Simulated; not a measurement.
**Cs3I2: from a guess to a relaxed structure**

Where does this trial cell of Cs3I2 go when cell and atoms are let free?

Program: an electronic-structure code. Level of theory: DFT PBE, scalar-relativistic, plane waves, PAW. These are calculated values, not measurements.

## 1. Starting point

Symmetry: R-3m, No. 166, trigonal system. The conventional cell has a = 10.747 Å, b = 10.747 Å, c = 13.163 Å, α = 90.00°, β = 90.00°, γ = 120.00°. Cs (site symmetry 2/m) has 2 I at 3.29 Å as nearest neighbours. I (site symmetry 3m) is surrounded by 3 Cs at 3.29 Å.

As a file:

```cif
data_structure
_symmetry_space_group_name_H-M 'R-3m:H'
_symmetry_Int_Tables_number 166
_cell_length_a 10.7474
_cell_length_b 10.7474
_cell_length_c 13.1628
_cell_angle_alpha 90.000
_cell_angle_beta 90.000
_cell_angle_gamma 120.000
_cell_volume 1316.70
loop_
_atom_site_label
_atom_site_type_symbol
_atom_site_symmetry_multiplicity
_atom_site_Wyckoff_symbol
_atom_site_fract_x
_atom_site_fract_y
_atom_site_fract_z
_atom_site_occupancy
Cs1 Cs 9 d 0.83333 0.16667 0.16667 1
I1 I 6 c 0.00000 0.00000 0.75000 1
```

The cell is invented: ordered vacancies on the cation sites of cuprite (R-3m, No. 166). Lengths come from tabulated atomic sizes and are only a guess.

## 2. A first look at the guess

Input file input.yaml:

```yaml
crystal:
  lattice:
    - [5.37370024, 3.10250728, 4.38760787]
    - [-5.37370024, 3.10250728, 4.38760787]
    - [0.0, -6.20501456, 4.38760787]
  atoms:
    - { symbol: Cs, position: [0.0, 0.5, 0.0] }
    - { symbol: Cs, position: [0.5, 0.0, 0.0] }
    - { symbol: Cs, position: [0.0, 0.0, 0.5] }
    - { symbol: I, position: [0.75, 0.75, 0.75] }
    - { symbol: I, position: [0.25, 0.25, 0.25] }
basis:
  ecutwfc: 420
kpoints:
  mp_grid: { grid: [2, 2, 2] }
hamiltonian:
  xc: pbe
scf:
  occupations: { method: gaussian, width: 0.1 }
  lower_state_search: "off"
output:
  forces: true
  stress: true
  eigenvalues: true
```

Started as:

```
$ dft run input.yaml --threads 1 --pin off --max-ram 2048MiB --backend cpu --events-out ev --progress --plain --runs-dir out
```

What it wrote (excerpt; [...] marks lines left out):

```text
[...]
SCF converged after 8 iterations
Free energy (F): -32042.236470 eV
[...]
E sigma→0 (E₀):  -32042.236459 eV
Entropy (-TS):   -0.000021 eV (-0.004 meV/atom)
Fermi energy:    3.369068 eV
[...]
--- Forces (eV/Å), atoms counted from 1 ---
  atom   1  Cs    -0.00000000    -0.00000000    -0.00000000
  atom   2  Cs    -0.00000000    -0.00000000     0.00000000
  atom   3  Cs    -0.00000000     0.00000000     0.00000000
  atom   4  I     -0.00000000    -0.00000000    -0.95234020
  atom   5  I      0.00000000     0.00000000     0.95234020
[...]
--- Stress (GPa, compression-positive) ---
        2.866037      -0.000000       0.000000
        0.000000       2.866037      -0.000000
        0.000000      -0.000000       0.979415
  P = ⅓ Tr σ = 2.2372 GPa (22.372 kbar)
--- Band table (eV) ---
[...]
```

It took 5.5 s on 1 thread of Intel Xeon Platinum 8259CL at 2.50GHz (Skylake/Cascade Lake), shared host; peak memory 0.6 GiB.

The probe gives pressure 2.2 GPa, largest force 0.95 eV/Å, gap on this mesh none (metal). A guess like this is first relaxed loosely on the coarse mesh.

## 3. A loose first relaxation

input.yaml: that of step 2 with these lines changed.

```diff
@@ -24 +24,6 @@
   eigenvalues: true
+relax:
+  adjacent_minimum: "off"
+  f_tol: 0.04
+  max_steps: 70
+  cell: { stress_tol: 0.4 }
```

Started as:

```
$ dft run input.yaml --threads 1 --pin off --max-ram 2048MiB --backend cpu --events-out ev --progress --plain --runs-dir out
```

What it wrote:

```text
Warning: RAYON_NUM_THREADS=1 ignored (pool sized by the plan → 1); use --threads N
Engine: dft, x86_64-unknown-linux-gnu
Pseudopotentials: kind: paw
Pseudopotential: Cs, paw, valence charge 9, recommended cutoff 420 eV (normal), Cs.paw
Pseudopotential: I, paw, valence charge 17, recommended cutoff 420 eV (normal), I.paw
Functional definition: PBE
  parameter kappa = 0.804
  parameter beta = 0.06672455060314922
  exchange = pbe_x(kappa = kappa, mu = beta*pi^2/3)
  correlation = pbe_c(beta = beta)
Crystal: 5 atoms, lattice volume = 438.900 Å³
Basis set: ecut = 420 eV, 8601 PW (Γ), exchange–correlation on 108×108×108 points (8 copies of the dense FFT grid, shifted against one another)
Bands: 37, of which v1, the nominal top of the filled ones, is band 31 counted from 1 (30 counted from 0)
Symmetry: 12 space group operations
Space group: R-3m (ITA 166), of the structure as read, at distance tolerance 7.6e-5 Å
k-points: 4 of 8
Non-local potential: Cs, projectors of the file, l = 0: 3, l = 1: 2, l = 2: 2, l = 3: 2
Non-local potential: I, projectors of the file, l = 0: 2, l = 1: 2, l = 2: 2, l = 3: 2
PAW form: soft (Blöchl's): semilocal exchange-correlation on the pseudo side does not see the compensation charge
PAW one-centre angular grid: Cs, 194 points (default); XC on 64 Gauss nodes
PAW one-centre angular grid: I, 590 points (default); XC on 64 Gauss nodes
Initial density: superposition of atomic densities (neutral atoms: chi_scale 0, normalization atom), corrected by the library's trained network
Initial wavefunctions: pseudopotential atomic-orbital guess
Functional: x = pbe(κ = 0.804, μ = 0.2195149727645171), c = pbe(β = 0.06672455060314922)
SCF iter   1: F=—  HF=-32042.241433 eV  |F-HF|=—  |Δ(HF+E_count)|=         —  Δρ=1.64e-3  dr2=7.41e-2  ethr=1.77e-3  ⟨swp⟩=12.0  Hψ=844  notcnv=0
preconditioner: auto → Resta (q_TF=auto, 1.964 Å⁻¹)  ε∞=2.2  [insulator: Δε(μ)=0.533 eV  Ē_g=8.945 eV  σ=0.100 eV  W_gap=1.00  n_scr=56 (ndim 8)  ℏωp=9.9 eV  f_vac=0.395  D(μ)=0.01/eV (n_scr^D=0)  ε∞_Penn≈2.2]
SCF iter   2: F=—  HF=-32042.229276 eV  |F-HF|=—  |Δ(HF+E_count)|=   1.22e-2  Δρ=9.87e-4  dr2=2.48e-2  ethr=1.22e-4  ⟨swp⟩=2.2  Hψ=215  notcnv=0
SCF iter   3: F=—  HF=-32042.234545 eV  |F-HF|=—  |Δ(HF+E_count)|=   5.27e-3  Δρ=3.11e-4  dr2=1.67e-3  ethr=4.06e-5  ⟨swp⟩=2.0  Hψ=191  notcnv=0
SCF iter   4: F=—  HF=-32042.236200 eV  |F-HF|=—  |Δ(HF+E_count)|=   1.65e-3  Δρ=9.13e-5  dr2=7.65e-5  ethr=2.73e-6  ⟨swp⟩=2.8  Hψ=229  notcnv=0
SCF iter   5: F=—  HF=-32042.236450 eV  |F-HF|=—  |Δ(HF+E_count)|=   2.50e-4  Δρ=4.86e-5  dr2=1.40e-5  ethr=1.25e-7  ⟨swp⟩=2.5  Hψ=272  notcnv=0  defer=2
SCF iter   6: F=—  HF=-32042.236466 eV  |F-HF|=—  |Δ(HF+E_count)|=   1.61e-5  Δρ=1.40e-5  dr2=1.54e-6  ethr=2.30e-8  ⟨swp⟩=2.5  Hψ=271  notcnv=0  defer=3
SCF iter   7: F=—  HF=-32042.236469 eV  |F-HF|=—  |Δ(HF+E_count)|=   3.19e-6  Δρ=3.77e-6  dr2=1.31e-7  ethr=2.52e-9  ⟨swp⟩=2.5  Hψ=269  notcnv=0  defer=3
SCF iter   8: F=-32042.236470 eV  HF=-32042.236470 eV  |F-HF|=1.62e-8  |Δ(HF+E_count)|=   4.65e-7  Δρ=1.25e-6  dr2=7.52e-9  ethr=1.64e-10  ⟨swp⟩=13.5  Hψ=792  notcnv=0
SCF 1 converged in 8 iterations: F = -32042.236470 eV  dr2 = 7.52e-9
relax step   1: F+E_penalty+E_count = -32042.23646964 eV  Δ(F+E_penalty+E_count) = +0.000e0 eV  max|allowed force component| = 9.523e-1 eV/Å  Δτ_max = 0.0000 Å  P = +2.237 GPa  Ω = 438.900 Å³  (8 SCF iters, dr2 threshold 1.00e-7 eV, accepted)
Crystal: 5 atoms, lattice volume = 466.670 Å³
Basis set: ecut = 420 eV, 9051 PW (Γ), exchange–correlation on 108×108×108 points (8 copies of the dense FFT grid, shifted against one another)
Initial density: handed on by an earlier stage of this run
Initial wavefunctions: those handed on with the density
iter 1 solved again at ethr=4.68e-4 eV; its pass at ethr=3.10e-3 eV (dr2=2.85e-1 eV) is discarded
SCF iter   1: F=—  HF=-32042.941736 eV  |F-HF|=—  |Δ(HF+E_count)|=         —  Δρ=7.27e-3  dr2=2.93e-1  ethr=4.68e-4  ⟨swp⟩=1.2  Hψ=887  notcnv=0
preconditioner: auto → Resta (q_TF=auto, 1.944 Å⁻¹)  ε∞=2.1  [insulator: Δε(μ)=0.606 eV  Ē_g=8.961 eV  σ=0.100 eV  W_gap=1.00  n_scr=56 (ndim 8)  ℏωp=9.6 eV  f_vac=0.345  D(μ)=0.00/eV (n_scr^D=0)  ε∞_Penn≈2.1]
SCF iter   2: F=—  HF=-32042.849588 eV  |F-HF|=—  |Δ(HF+E_count)|=   9.21e-2  Δρ=2.79e-3  dr2=1.34e-2  ethr=4.68e-4  ⟨swp⟩=2.5  Hψ=297  notcnv=0
SCF iter   3: F=—  HF=-32042.848109 eV  |F-HF|=—  |Δ(HF+E_count)|=   1.48e-3  Δρ=1.16e-3  dr2=2.15e-3  ethr=2.19e-5  ⟨swp⟩=2.5  Hψ=214  notcnv=0
SCF iter   4: F=—  HF=-32042.848251 eV  |F-HF|=—  |Δ(HF+E_count)|=   1.42e-4  Δρ=7.06e-5  dr2=5.91e-5  ethr=3.53e-6  ⟨swp⟩=2.0  Hψ=214  notcnv=0
SCF iter   5: F=—  HF=-32042.848421 eV  |F-HF|=—  |Δ(HF+E_count)|=   1.70e-4  Δρ=2.39e-5  dr2=4.23e-6  ethr=9.69e-8  ⟨swp⟩=2.2  Hψ=259  notcnv=0
SCF iter   6: F=—  HF=-32042.848426 eV  |F-HF|=—  |Δ(HF+E_count)|=   5.22e-6  Δρ=1.18e-5  dr2=9.25e-7  ethr=8.20e-10  ⟨swp⟩=13.0  Hψ=881  notcnv=0
SCF iter   7: F=-32042.848426 eV  HF=-32042.848426 eV  |F-HF|=1.59e-7  |Δ(HF+E_count)|=   1.07e-8  Δρ=1.99e-6  dr2=3.92e-8  ethr=8.20e-10  ⟨swp⟩=6.8  Hψ=661  notcnv=0
SCF 2 converged in 7 iterations: F = -32042.848426 eV  dr2 = 3.92e-8
relax step   2: F+E_penalty+E_count = -32042.84842641 eV  Δ(F+E_penalty+E_count) = -6.120e-1 eV  max|allowed force component| = 5.525e-1 eV/Å  Δτ_max = 0.1967 Å  P = +1.067 GPa  Ω = 466.670 Å³  energy of the carried Pulay correction = -4.970e-4 eV  (7 SCF iters, dr2 threshold 5.00e-7 eV, accepted)
Crystal: 5 atoms, lattice volume = 485.547 Å³
Basis set: ecut = 420 eV, 9525 PW (Γ), exchange–correlation on 108×108×108 points (8 copies of the dense FFT grid, shifted against one another)
iter 1 solved again at ethr=4.72e-4 eV; its pass at ethr=3.10e-3 eV (dr2=2.88e-1 eV) is discarded
SCF iter   1: F=—  HF=-32043.209954 eV  |F-HF|=—  |Δ(HF+E_count)|=         —  Δρ=7.47e-3  dr2=3.32e-1  ethr=4.72e-4  ⟨swp⟩=1.5  Hψ=845  notcnv=0
eigensolver tolerance schedule calibrated: the retry pair's looser diagonalisation under-reported the residual by θ = 0.13 (0.16/decade); ethr = c·dr2/N_el runs at the constant in force after the calibration composes with the one it found (an armed cap, an earlier calibration), c = 3.8e-2
preconditioner: auto → Resta (q_TF=auto, 1.931 Å⁻¹)  ε∞=2.1  [insulator: Δε(μ)=0.549 eV  Ē_g=8.952 eV  σ=0.100 eV  W_gap=1.00  n_scr=56 (ndim 8)  ℏωp=9.4 eV  f_vac=0.341  D(μ)=0.00/eV (n_scr^D=0)  ε∞_Penn≈2.1]
SCF iter   2: F=—  HF=-32043.103685 eV  |F-HF|=—  |Δ(HF+E_count)|=   1.06e-1  Δρ=2.79e-3  dr2=1.33e-2  ethr=2.06e-4  ⟨swp⟩=3.0  Hψ=307  notcnv=0
SCF iter   3: F=—  HF=-32043.102368 eV  |F-HF|=—  |Δ(HF+E_count)|=   1.32e-3  Δρ=1.17e-3  dr2=1.99e-3  ethr=8.25e-6  ⟨swp⟩=2.2  Hψ=255  notcnv=0
SCF iter   4: F=—  HF=-32043.102628 eV  |F-HF|=—  |Δ(HF+E_count)|=   2.60e-4  Δρ=8.73e-5  dr2=5.26e-5  ethr=1.24e-6  ⟨swp⟩=2.0  Hψ=254  notcnv=0
SCF iter   5: F=—  HF=-32043.102772 eV  |F-HF|=—  |Δ(HF+E_count)|=   1.44e-4  Δρ=2.41e-5  dr2=5.52e-6  ethr=3.26e-8  ⟨swp⟩=2.2  Hψ=271  notcnv=0
SCF iter   6: F=—  HF=-32043.102775 eV  |F-HF|=—  |Δ(HF+E_count)|=   3.05e-6  Δρ=1.14e-5  dr2=8.99e-7  ethr=3.42e-9  ⟨swp⟩=2.5  Hψ=276  notcnv=0
SCF iter   7: F=-32043.102775 eV  HF=-32043.102775 eV  |F-HF|=3.97e-8  |Δ(HF+E_count)|=   8.47e-8  Δρ=1.93e-6  dr2=4.80e-8  ethr=3.10e-10  ⟨swp⟩=12.5  Hψ=808  notcnv=0
SCF 3 converged in 7 iterations: F = -32043.102775 eV  dr2 = 4.80e-8
relax step   3: F+E_penalty+E_count = -32043.10277484 eV  Δ(F+E_penalty+E_count) = -2.543e-1 eV  max|allowed force component| = 2.852e-1 eV/Å  Δτ_max = 0.1995 Å  P = +0.421 GPa  Ω = 485.547 Å³  energy of the carried Pulay correction = -8.178e-4 eV  (7 SCF iters, dr2 threshold 5.00e-7 eV, accepted)
[... from here on, the SCF cycles and remarks between the steps are left out ...]
relax step   4: F+E_penalty+E_count = -32043.19836054 eV  Δ(F+E_penalty+E_count) = -9.559e-2 eV  max|allowed force component| = 9.102e-2 eV/Å  Δτ_max = 0.1918 Å  P = +0.035 GPa  Ω = 495.400 Å³  energy of the carried Pulay correction = -9.802e-4 eV  (7 SCF iters, dr2 threshold 5.00e-7 eV, accepted)
relax step   5: F+E_penalty+E_count = -32043.25067781 eV  Δ(F+E_penalty+E_count) = -5.232e-2 eV  max|allowed force component| = 4.791e-2 eV/Å  Δτ_max = 0.1360 Å  P = -0.055 GPa  Ω = 484.374 Å³  energy of the carried Pulay correction = -7.983e-4 eV  (6 SCF iters, dr2 threshold 5.00e-7 eV, accepted)
relax step   6: F+E_penalty+E_count = -32043.31047573 eV  Δ(F+E_penalty+E_count) = -5.980e-2 eV  max|allowed force component| = 2.435e-2 eV/Å  Δτ_max = 0.1948 Å  P = -0.182 GPa  Ω = 459.918 Å³  energy of the carried Pulay correction = -3.790e-4 eV  (7 SCF iters, dr2 threshold 1.43e-7 eV, accepted)
relax step   7: F+E_penalty+E_count = -32043.34567365 eV  Δ(F+E_penalty+E_count) = -3.520e-2 eV  max|allowed force component| = 5.978e-2 eV/Å  Δτ_max = 0.1675 Å  P = -0.243 GPa  Ω = 425.330 Å³  energy of the carried Pulay correction = +2.545e-4 eV  (8 SCF iters, accepted)
relax step   8: F+E_penalty+E_count = -32043.36292516 eV  Δ(F+E_penalty+E_count) = -1.725e-2 eV  max|allowed force component| = 2.104e-2 eV/Å  Δτ_max = 0.0731 Å  P = -0.167 GPa  Ω = 399.208 Å³  energy of the carried Pulay correction = +7.676e-4 eV  (7 SCF iters, dr2 threshold 2.23e-7 eV, accepted)
relax step   9: F+E_penalty+E_count = -32043.37609666 eV  Δ(F+E_penalty+E_count) = -1.317e-2 eV  max|allowed force component| = 3.852e-2 eV/Å  Δτ_max = 0.0620 Å  P = -0.013 GPa  Ω = 374.445 Å³  energy of the carried Pulay correction = +1.285e-3 eV  (8 SCF iters, accepted)
relax step  10: F+E_penalty+E_count = -32043.38111230 eV  Δ(F+E_penalty+E_count) = -5.016e-3 eV  max|allowed force component| = 8.066e-3 eV/Å  Δτ_max = 0.0627 Å  P = +0.024 GPa  Ω = 362.562 Å³  energy of the carried Pulay correction = +1.544e-3 eV  (8 SCF iters, accepted)
Basis set: ecut = 420 eV, 7107 PW (Γ), exchange–correlation on 100×100×100 points (8 copies of the dense FFT grid, shifted against one another)
Initial wavefunctions: pseudopotential atomic-orbital guess (no wavefunctions were taken with the density)
iter 1 solved again at ethr=1.38e-7 eV; its pass at ethr=3.10e-3 eV (dr2=8.43e-5 eV) is discarded
SCF iter   1: F=—  HF=-32043.363615 eV  |F-HF|=—  |Δ(HF+E_count)|=         —  Δρ=3.57e-4  dr2=1.51e-5  ethr=1.38e-7  ⟨swp⟩=5.8  Hψ=1216  notcnv=0
preconditioner: auto → Resta (q_TF=auto, 2.027 Å⁻¹)  ε∞=2.4  [insulator: Δε(μ)=0.532 eV  Ē_g=9.123 eV  σ=0.100 eV  W_gap=1.00  n_scr=50 (ndim 8)  ℏωp=10.9 eV  f_vac=0.175  D(μ)=0.01/eV (n_scr^D=0)  ε∞_Penn≈2.4]
SCF iter   2: F=—  HF=-32043.376011 eV  |F-HF|=—  |Δ(HF+E_count)|=   1.24e-2  Δρ=1.79e-4  dr2=3.39e-6  ethr=2.48e-8  ⟨swp⟩=2.0  Hψ=219  notcnv=0
SCF iter   3: F=—  HF=-32043.379828 eV  |F-HF|=—  |Δ(HF+E_count)|=   3.82e-3  Δρ=5.31e-5  dr2=4.18e-7  ethr=5.56e-9  ⟨swp⟩=2.2  Hψ=220  notcnv=0
SCF iter   4: F=—  HF=-32043.380179 eV  |F-HF|=—  |Δ(HF+E_count)|=   3.51e-4  Δρ=2.69e-6  dr2=2.17e-8  ethr=6.86e-10  ⟨swp⟩=3.0  Hψ=289  notcnv=0
SCF iter   5: F=—  HF=-32043.380179 eV  |F-HF|=—  |Δ(HF+E_count)|=   3.26e-7  Δρ=8.70e-7  dr2=4.49e-9  ethr=5.25e-12  ⟨swp⟩=9.0  Hψ=743  notcnv=0
SCF iter   6: F=-32043.380179 eV  HF=-32043.380179 eV  |F-HF|=4.73e-11  |Δ(HF+E_count)|=   4.13e-8  Δρ=2.75e-7  dr2=5.41e-10  ethr=5.25e-12  ⟨swp⟩=5.0  Hψ=491  notcnv=0
SCF 11 converged in 6 iterations: F = -32043.380179 eV  dr2 = 5.41e-10
relax step  11: F+E_penalty+E_count = -32043.38017897 eV  Δ(F+E_penalty+E_count) = +9.333e-4 eV  max|allowed force component| = 8.053e-3 eV/Å  Δτ_max = 0.0000 Å  P = +0.024 GPa  Ω = 362.562 Å³  stress off target by 4.83e-2 GPa  SCF on the basis re-selected at this cell (its energy is not comparable with the rows above)  (6 SCF iters)
basis re-selected at this cell: Δ(F+E_penalty+E_count) = +9.333e-4 eV, ΔP = -0.000 GPa vs the last step (what re-selecting the basis moved, of the pressure what is left beyond the Pulay correction that the steps carried, after the strain that the cell walked since its last selection, with what the two solves' SCF thresholds leave and, on support functions, any second-order correction that the steps lacked; it is no measure of the basis error at this ecutwfc). The dense FFT grid was sized anew with the basis: this SCF ran on 50×50×50 points, the steps before it on 54×54×54, so part of this shift can come from that change (see relax.cell in the input reference). This SCF's stress stands 4.83e-2 GPa from its target on what of the cell is left free (relax.cell.stress_tol is 4.00e-1 GPa) and its largest allowed force component is 8.05e-3 eV/Å (relax.f_tol is 4.00e-2 eV/Å): within both
SCF converged after 6 iterations
Free energy (F): -32043.380179 eV
Harris-Foulkes:  -32043.380179 eV  (|F-HF|=4.73e-11)
Internal energy: -32043.380143 eV  (E = F + TS)
E sigma→0 (E₀):  -32043.380161 eV
Entropy (-TS):   -0.000036 eV (-0.007 meV/atom)
Fermi energy:    4.202704 eV
--- Per-component energies (eV) ---
  E_band       = -1092.334840
  E_kinetic    = 802.859261
  E_local      = -6475.447767  (includes V_loc(G=0)·N_el)
  E_nonlocal   = -90.210334
  E_hartree    = 3101.530578
  E_xc         = -778.037562
  E_vxc        = -635.064465  (∫ρ·V_xc dr)
  E_paw        = -24833.877917  (= ΣΔE_a)
  E_vpaw       = -897.533772  (= ΣTr[D̂ρ^β])
  E_aug_tail   = -0.000017  (compensation charges beyond the density's cutoff)
  E_ewald      = -3770.196384
  E_smearing   = -0.000036  (= −TS)
  E_closure    = -0.000000  (closes the sum)
  Σ components = -32043.380179   (vs F -32043.380179, Δ=0.00e0)
--- Forces (eV/Å), atoms counted from 1 ---
  atom   1  Cs     0.00000000     0.00000000    -0.00000000
  atom   2  Cs     0.00000000     0.00000000    -0.00000000
  atom   3  Cs    -0.00000000     0.00000000    -0.00000000
  atom   4  I      0.00000000     0.00000000    -0.00805324
  atom   5  I      0.00000000    -0.00000000     0.00805324
  max |Σ_I F_I| component: 1.73e-18 eV/Å
--- Stress (GPa, compression-positive) ---
        0.048305       0.000000      -0.000000
       -0.000000       0.048305       0.000000
        0.000000       0.000000      -0.024255
  P = ⅓ Tr σ = 0.0241 GPa (0.241 kbar)
--- Band table (eV) ---
  k-point 0: bands = ["-41.5773", "-41.5773", "-41.5773", "-41.5773", "-41.5761", "-41.5761", "-41.5761", "-41.5761", "-41.5751", "-41.5750", "-19.7318", "-19.7045", "-19.7045", "-9.2098", "-9.2064", "-6.7189", "-6.6730", "-6.6730", "-6.5108", "-6.5108", "-6.4985", "-6.4062", "-6.3983", "-6.3983", "0.2286", "0.4754", "0.4754", "0.8706", "0.8706", "1.2054", "3.1913", "5.1162", "5.5111", "5.5111", "5.6712", "6.4874", "6.4874"]
  k-point 1: bands = ["-41.5773", "-41.5773", "-41.5773", "-41.5773", "-41.5761", "-41.5761", "-41.5761", "-41.5761", "-41.5751", "-41.5750", "-19.7227", "-19.7136", "-19.7045", "-9.2571", "-9.1588", "-6.6992", "-6.5835", "-6.5785", "-6.5716", "-6.5669", "-6.5136", "-6.4573", "-6.4273", "-6.4135", "0.4223", "0.4707", "0.6840", "0.7046", "0.7951", "0.9702", "3.9368", "5.0468", "5.8265", "5.9816", "6.0420", "6.0909", "6.1982"]
  k-point 2: bands = ["-41.5773", "-41.5773", "-41.5773", "-41.5773", "-41.5761", "-41.5761", "-41.5761", "-41.5761", "-41.5751", "-41.5750", "-19.7208", "-19.7136", "-19.7064", "-9.2499", "-9.1706", "-6.6934", "-6.6159", "-6.5875", "-6.5656", "-6.5589", "-6.4729", "-6.4609", "-6.4488", "-6.4063", "0.3636", "0.3740", "0.6743", "0.7276", "0.9604", "1.0008", "4.4686", "4.9489", "5.4282", "5.6914", "6.1269", "6.2895", "6.4846"]
  k-point 3: bands = ["-41.5773", "-41.5773", "-41.5773", "-41.5773", "-41.5761", "-41.5761", "-41.5761", "-41.5761", "-41.5751", "-41.5750", "-19.7278", "-19.7063", "-19.7063", "-9.2402", "-9.1857", "-6.7737", "-6.6791", "-6.6791", "-6.4809", "-6.4744", "-6.4744", "-6.4452", "-6.3909", "-6.3909", "0.1357", "0.6280", "0.6280", "0.7470", "0.7470", "1.2308", "4.9187", "5.0219", "5.0219", "5.1245", "5.7692", "6.1952", "6.1952"]
--- Relaxed structure (10 steps of the walk, 10 accepted, 1 SCFs on fresh bases) ---
  F+E_penalty+E_count = -32043.38017897 eV   max|allowed force component| = 8.053e-3 eV/Å   (the final SCF, on the basis selected at the relaxed cell)
  cell:  # Å, volume = 362.5620 Å³
    - [4.685191023795812, 2.7049962987933305, 4.768008592943138]
    - [-4.685191023795812, 2.7049962987933305, 4.768008592943138]
    - [5.801563664721022e-34, -5.409992597586661, 4.768008592943138]
  atoms:
    - { symbol: Cs, position: [2.7755575615628914e-17, 0.5, 0.0] }
    - { symbol: Cs, position: [0.5, 2.7755575615628914e-17, 0.0] }
    - { symbol: Cs, position: [0.0, 0.0, 0.5] }
    - { symbol: I, position: [0.6524474634322048, 0.6524474634322048, 0.6524474634322048] }
    - { symbol: I, position: [0.3475525365677953, 0.3475525365677953, 0.3475525365677953] }
```

Run time: 60 s. Hardware: 1 thread of Intel Xeon Platinum 8259CL at 2.50GHz (Skylake/Cascade Lake), shared host; peak memory 0.64 GiB.

Relaxation path:

```csv
step,energy from step 1 (eV/cell),largest force component (eV/Å),pressure (GPa),volume (Å³)
1,0.0000,0.9523,2.24,438.90
2,-0.6120,0.5525,1.07,466.67
3,-0.8663,0.2852,0.42,485.55
4,-0.9619,0.0910,0.04,495.40
5,-1.0142,0.0479,-0.05,484.37
6,-1.0740,0.0243,-0.18,459.92
7,-1.1092,0.0598,-0.24,425.33
8,-1.1265,0.0210,-0.17,399.21
9,-1.1396,0.0385,-0.01,374.45
10,-1.1446,0.0081,0.02,362.56
11,-1.1437,0.0081,0.02,362.56
```

Step 1 is the start. Step 11 repeats the geometry before it on a plane-wave basis chosen anew for that cell, so its energy need not be comparable with the rows above.

Lengths and angles in the start's conventional setting:

|  | before | after | change |
| --- | --- | --- | --- |
| a (Å) | 10.747 | 9.370 | -12.8 % |
| b (Å) | 10.747 | 9.370 | -12.8 % |
| c (Å) | 13.163 | 14.304 | +8.7 % |
| volume (Å³/atom) | 87.78 | 72.51 | -17.4 % |
| shortest distance (Å) | 3.291 | 3.743 | +13.8 % |
| space group (0.01 Å) | R-3m | R-3m | same |

Forces and stress were held to the start's 12 operations: a distortion of lower symmetry was not tested.

[end of part 1 of 2]
